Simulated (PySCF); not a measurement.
# C₆H₁₂F₂: magnetic properties

Aim: compute the magnetic properties of C₆H₁₂F₂ (`C[C@@H](CF)C(C)(C)F`).

Computed with PySCF 2.14.0 and routines of our own; the level stands in each step. Atoms count from 0.

## 1. The system as given

20 atoms, charge 0, multiplicity 1; geometry from: GFN2-xTB.

## 2. Magnetic properties: GIAO B3LYP/pcSseg-1

What the job is given:

```
{"job": {"kind": "mag", "xc": "B3LYP", "basis": "pcSseg-1", "isotopologues": 2}, "charge": 0, "multiplicity": 1}
C     -1.036052    -1.404085     0.170480
C     -0.738843    -0.038487    -0.443773
C     -1.715712     1.004877     0.103395
F     -2.983737     0.731574    -0.350843
C      0.722843     0.418330    -0.258774
C      1.699417    -0.483134    -1.008840
C      1.145984     0.593274     1.195595
F      0.815052     1.682315    -0.859757
H     -2.077988    -1.654716    -0.013803
H     -0.416317    -2.178877    -0.271178
H     -0.875921    -1.393525     1.245685
H     -0.918805    -0.094468    -1.523903
H     -1.464882     2.009292    -0.249193
H     -1.770948     0.983804     1.196139
H      1.771824    -1.452713    -0.527305
H      2.683258    -0.019555    -1.013775
H      1.376973    -0.614774    -2.038746
H      0.503196     1.308701     1.700515
H      2.165535     0.970317     1.228074
H      1.109975    -0.357471     1.716972
```

With the program's defaults for keys left out, this is: GIAO B3LYP/pcSseg-1 magnetisability, rotational g tensor and spin-rotation constants, non-relativistic, gas phase.

Command:

```sh
OMP_NUM_THREADS=1 python excited_run.py task.json out
```

This one command runs all jobs of the session in turn.

Standard output:

```text
coarse grid: 16128 points
cycle   1  E = -435.3370786218  dE =  6.462e-01  |g| = 7.727e-01  |ddm| = 3.677e+00
cycle   2  E = -435.2544421935  dE =  8.264e-02  |g| = 1.088e+00  |ddm| = 1.397e+00
cycle   3  E = -435.4451564708  dE = -1.907e-01  |g| = 1.111e-01  |ddm| = 8.511e-01
cycle   4  E = -435.4473306780  dE = -2.174e-03  |g| = 4.071e-02  |ddm| = 1.099e-01
cycle   5  E = -435.4476875926  dE = -3.569e-04  |g| = 6.012e-03  |ddm| = 3.896e-02
cycle   6  E = -435.4476933553  dE = -5.763e-06  |g| = 3.245e-03  |ddm| = 7.320e-03
cycle   7  E = -435.4476951882  dE = -1.833e-06  |g| = 4.561e-04  |ddm| = 2.412e-03
final grid: 154920 points
cycle   8  E = -435.5213615153  dE = -5.657e-05  |g| = 9.590e-03  |ddm| = 3.379e-02
cycle   9  E = -435.5213415397  dE =  1.998e-05  |g| = 1.421e-02  |ddm| = 1.777e-02
cycle  10  E = -435.5213810328  dE = -3.949e-05  |g| = 1.371e-03  |ddm| = 1.104e-02
cycle  11  E = -435.5213813480  dE = -3.151e-07  |g| = 2.321e-04  |ddm| = 1.171e-03
cycle  12  E = -435.5213813574  dE = -9.410e-09  |g| = 6.074e-05  |ddm| = 2.039e-04
cycle  13  E = -435.5213813579  dE = -5.373e-10  |g| = 2.641e-05  |ddm| = 6.708e-05
converged SCF energy = -435.5213813579

Magnetisability tensor (1e-30 J/T^2)
    -1371.22      -13.15      -20.68
      -13.15    -1367.74        6.60
      -20.68        6.60    -1367.02
isotropic -1368.66   principal values   -1391.39  -1373.48  -1341.11
isotropic susceptibility -82.423 1e-6 cm^3/mol

Inertial axes            a          b          c
rot. const./GHz      2.8878     1.3543     1.1883
chi total           -82.457    -82.485    -82.325
chi diamagnetic    -543.547   -975.428  -1089.021
chi paramagnetic    461.089    892.943   1006.696
quadrupole/D A       -5.371      0.693      4.678
g nuclear            0.6178     0.5622     0.5554
g electronic        -0.6256    -0.5681    -0.5620
g total             -0.0078    -0.0059    -0.0066

Spin-rotation constants (kHz, H = +C I.J)
atom  isotope        aa         bb         cc
  3    19F        1.151      0.374      0.049
  7    19F        2.256      1.004      0.804
  8     1H        0.038     -0.132     -0.127
  9     1H       -0.188     -0.070     -0.107
 10     1H       -0.347     -0.143      0.015
 11     1H       -0.302     -0.165      0.050
 12     1H       -0.283      0.089     -0.108
 13     1H       -0.317     -0.129      0.073
 14     1H       -0.332      0.022     -0.122
 15     1H        0.037     -0.124     -0.139
 16     1H       -0.303     -0.161      0.030
 17     1H       -0.190     -0.097     -0.082
 18     1H        0.034     -0.142     -0.128
 19     1H       -0.347      0.007     -0.111
  0    13C*       0.470      0.183      0.166
  1    13C*       0.517      0.305      0.234
  2    13C*       0.615      0.390      0.321
  4    13C*       0.916      0.267      0.363
  5    13C*       0.479      0.242      0.189
  6    13C*       0.502      0.220      0.159
* in the singly substituted isotopologue

Isotopologues: g along a, b, c
2H    at 8,9,10,11,12,1    -0.0066    -0.0053    -0.0059
13C   at 0                 -0.0077    -0.0059    -0.0065
```

Wall time 79 s (1 thread of Arm Neoverse N1, shared host); peak memory 0.87 GiB.

In short:

| quantity | value |
| --- | --- |
| magnetisability | -1369·10⁻³⁰ J/T² |
| molar susceptibility | -82.4·10⁻⁶ cm³/mol |
| rotational g (a, b, c) | -0.0078, -0.0059, -0.0066 |

The fields below are evaluated on a grid from the run's orbitals.

Frontier orbitals at B3LYP/pcSseg-1, with the share of their density that lies nearest to each atom:

```csv
orbital,energy (eV),lies on
HOMO,-8.56,"F3 19 %; C1 16 %; C2, C4 about 11 % each"
LUMO,1.00,"H9, H14, H19 about 11 % each; H10, H18 about 9 % each; H15, H16, H17 about 6 % each"
```

ELF in a plane through or near 7 of the atoms.

Ten even steps from ' ' (0.00) to '@' (1.00):
```
                                                        
                                                        
                                                        
                        ::++--                          
              --**--  ..%%@@@@::                        
            ++@@@@@@**++@@@@@@==  ..%%%%++              
            ##@@@@@@%%**@@@@@@....##@@@@@@--            
            ::%%@@@@==++..**--  --@@@@@@%%..            
              ..========++==    ..**@@@@--              
                    --++==..        ::::                
                ..          ..==--::                    
              --####--      ==**++====--                
            ..%%@@@@%%::  ::++..++--@@@@%%              
            ::@@@@@@%%..::@@@@%%==%%@@@@@@##            
              ++@@@@..  ++@@@@@@****@@@@@@==            
                        ==@@@@@@::..==**--              
                          **%%==                        
                                                        
                                                        
                                                        
```
The map spans 11.1 Å across and 9.4 Å up, centred on the molecule. Atoms in the plane (x, y in Å): C0 (1.0, -1.3), C6 (-1.0, 1.2), H8 (2.0, -1.7), H9 (0.2, -2.1), H13 (1.9, 1.2), H17 (-0.2, 2.0), H18 (-2.0, 1.6).

log10 of the density (e/Å³) in the same plane.

Ten even steps from ' ' (-4.0) to '@' (1.8):
```
                                                        
                                                        
                ........::::....                        
            ..::::::----------::........                
          ..::----========++==--::::::::::..            
          ::--==++**++******++==--======--::..          
        ..::--++**##**######**====++++++==--::..        
        ..::--==****##@@##**++==++++****++==::..        
        ..::--==++****####**++==++++**++++----....      
      ....::----==++******++++++++++++++==----::..      
      ....::--====++++++++++++****++++==------::..      
      ....::--==++++++====++****##**++++==--::..        
      ....::--==++**++++==++**##@@##****==--::..        
        ..::--==++++++====**##########**++--::..        
          ..::--==========**##********++==--::          
            ..::::::::----==++++========--::..          
                ......::::--==--------::::..            
                      ....::::::::::....                
                                                        
                                                        
```
The map spans 11.1 Å across and 9.4 Å up, centred on the molecule. Atoms in the plane (x, y in Å): C0 (1.0, -1.3), C6 (-1.0, 1.2), H8 (2.0, -1.7), H9 (0.2, -2.1), H13 (1.9, 1.2), H17 (-0.2, 2.0), H18 (-2.0, 1.6).

On the surface of density 0.002 e/bohr³ the electrostatic potential runs from -1.12 V near F3 to 0.92 V near H19.

## 3. Magnetic properties: GIAO revPBE/cc-pVDZ, grid 4

The job, as its differences from that of step 2:

```diff
@@ -1,2 +1,2 @@
-{"job": {"kind": "mag", "xc": "B3LYP", "basis": "pcSseg-1", "isotopologues": 2}, "charge": 0, "multiplicity": 1}
+{"job": {"kind": "mag", "xc": "revPBE", "basis": "cc-pVDZ", "grid": 4, "scf": {"conv": 1e-06}}, "charge": 0, "multiplicity": 1}
 C     -1.036052    -1.404085     0.170480
```

With the program's defaults for keys left out, this is: GIAO revPBE/cc-pVDZ magnetisability, rotational g tensor and spin-rotation constants, non-relativistic, gas phase.

Standard output:

```text
final grid: 417816 points
cycle   1  E = -435.2777051021  dE =  5.548e-01  |g| = 8.108e-01  |ddm| = 8.122e+00
cycle   2  E = -435.0841849963  dE =  1.935e-01  |g| = 1.314e+00  |ddm| = 3.332e+00
cycle   3  E = -435.4093071043  dE = -3.251e-01  |g| = 1.602e-01  |ddm| = 1.956e+00
cycle   4  E = -435.4143516229  dE = -5.045e-03  |g| = 5.144e-02  |ddm| = 3.056e-01
cycle   5  E = -435.4149348382  dE = -5.832e-04  |g| = 8.947e-03  |ddm| = 7.979e-02
cycle   6  E = -435.4149491229  dE = -1.428e-05  |g| = 4.991e-03  |ddm| = 1.946e-02
cycle   7  E = -435.4149540524  dE = -4.929e-06  |g| = 9.430e-04  |ddm| = 7.397e-03
cycle   8  E = -435.4149541910  dE = -1.386e-07  |g| = 3.027e-04  |ddm| = 1.561e-03
converged SCF energy = -435.4149541910

Magnetisability tensor (1e-30 J/T^2)
    -1349.94      -13.79      -19.95
      -13.79    -1345.27        6.87
      -19.95        6.87    -1347.46
isotropic -1347.56   principal values   -1370.13  -1352.35  -1320.19
isotropic susceptibility -81.152 1e-6 cm^3/mol

Inertial axes            a          b          c
rot. const./GHz      2.8878     1.3543     1.1883
chi total           -81.179    -81.141    -81.136
chi diamagnetic    -542.024   -973.203  -1086.416
chi paramagnetic    460.845    892.062   1005.280
quadrupole/D A       -4.361      0.510      3.850
g nuclear            0.6178     0.5622     0.5554
g electronic        -0.6252    -0.5676    -0.5612
g total             -0.0075    -0.0053    -0.0058

Spin-rotation constants (kHz, H = +C I.J)
atom  isotope        aa         bb         cc
  3    19F        1.248      0.415      0.103
  7    19F        2.188      0.978      0.807
  8     1H        0.044     -0.134     -0.128
  9     1H       -0.187     -0.069     -0.107
 10     1H       -0.348     -0.143      0.018
 11     1H       -0.300     -0.166      0.052
 12     1H       -0.282      0.090     -0.109
 13     1H       -0.316     -0.128      0.075
 14     1H       -0.331      0.025     -0.122
 15     1H        0.041     -0.125     -0.143
 16     1H       -0.309     -0.163      0.032
 17     1H       -0.193     -0.096     -0.082
 18     1H        0.036     -0.144     -0.130
 19     1H       -0.345      0.011     -0.111
  0    13C*       0.407      0.158      0.144
  1    13C*       0.466      0.276      0.216
  2    13C*       0.544      0.350      0.289
  4    13C*       0.842      0.242      0.334
  5    13C*       0.416      0.214      0.163
  6    13C*       0.433      0.193      0.137
* in the singly substituted isotopologue
```

Wall time 2.1 min (1 thread of Arm Neoverse N1, shared host); peak memory 0.67 GiB.

From this job:

| quantity | value |
| --- | --- |
| magnetisability | -1348·10⁻³⁰ J/T² |
| molar susceptibility | -81.2·10⁻⁶ cm³/mol |
| rotational g (a, b, c) | -0.0075, -0.0053, -0.0058 |

## 4. Magnetic properties: GIAO HSE06/STO-3G

The job, as its differences from that of step 3:

```diff
@@ -1,2 +1,2 @@
-{"job": {"kind": "mag", "xc": "revPBE", "basis": "cc-pVDZ", "grid": 4, "scf": {"conv": 1e-06}}, "charge": 0, "multiplicity": 1}
+{"job": {"kind": "mag", "xc": "HSE06", "basis": "STO-3G", "scf": {"max_cycle": 1}}, "charge": 0, "multiplicity": 1}
 C     -1.036052    -1.404085     0.170480
```

With the program's defaults for keys left out, this is: GIAO HSE06/STO-3G magnetisability, rotational g tensor and spin-rotation constants, non-relativistic, gas phase.

Standard output:

```text
final grid: 154920 points
cycle   1  E = -429.3423818039  dE =  7.189e-01  |g| = 5.094e-01  |ddm| = 5.264e+00
SCF not converged, last energy = -429.3423818039
```

Run time: 4.2 s. Hardware: 1 thread of Arm Neoverse N1, shared host; peak memory 0.48 GiB.

Why it failed: The cap of 1 cycle ended the SCF at a gradient of 5.1e-01. The remedy is to raise the cap. Numbers printed on the way are no properties of the molecule.

## 5. Magnetic properties side by side

```
                      level  ξ (10⁻³⁰ J/T²)     g(a)     g(b)  gap (eV)  functions     time
        GIAO B3LYP/pcSseg-1           -1369  -0.0078  -0.0059      9.56        196     79 s
GIAO revPBE/cc-pVDZ, grid 4           -1348  -0.0075  -0.0053      7.87        172  2.1 min
```

## 6. What came out

```
                                            quantity                               value
       magnetisability (step 2, GIAO B3LYP/pcSseg-1)                    -1369·10⁻³⁰ J/T²
  molar susceptibility (step 2, GIAO B3LYP/pcSseg-1)                  -82.4·10⁻⁶ cm³/mol
rotational g (a, b, c) (step 2, GIAO B3LYP/pcSseg-1)           -0.0078, -0.0059, -0.0066
               surface potential, least and greatest                  -1.12 V and 0.92 V
                     magnetisability over the levels           -1369 to -1348·10⁻³⁰ J/T²
                                                runs  1 failed, 0 ended on unsound input
```

What this shows: The magnetisability spreads by 1.6 % over 2 levels, from GIAO B3LYP/pcSseg-1 (79 s) to GIAO revPBE/cc-pVDZ, grid 4 (2.1 min); the runs took 79 s to 2.1 min. Two levels can agree by chance, so this spread shows no convergence. Vibrational averaging and real surroundings are missing from these values.
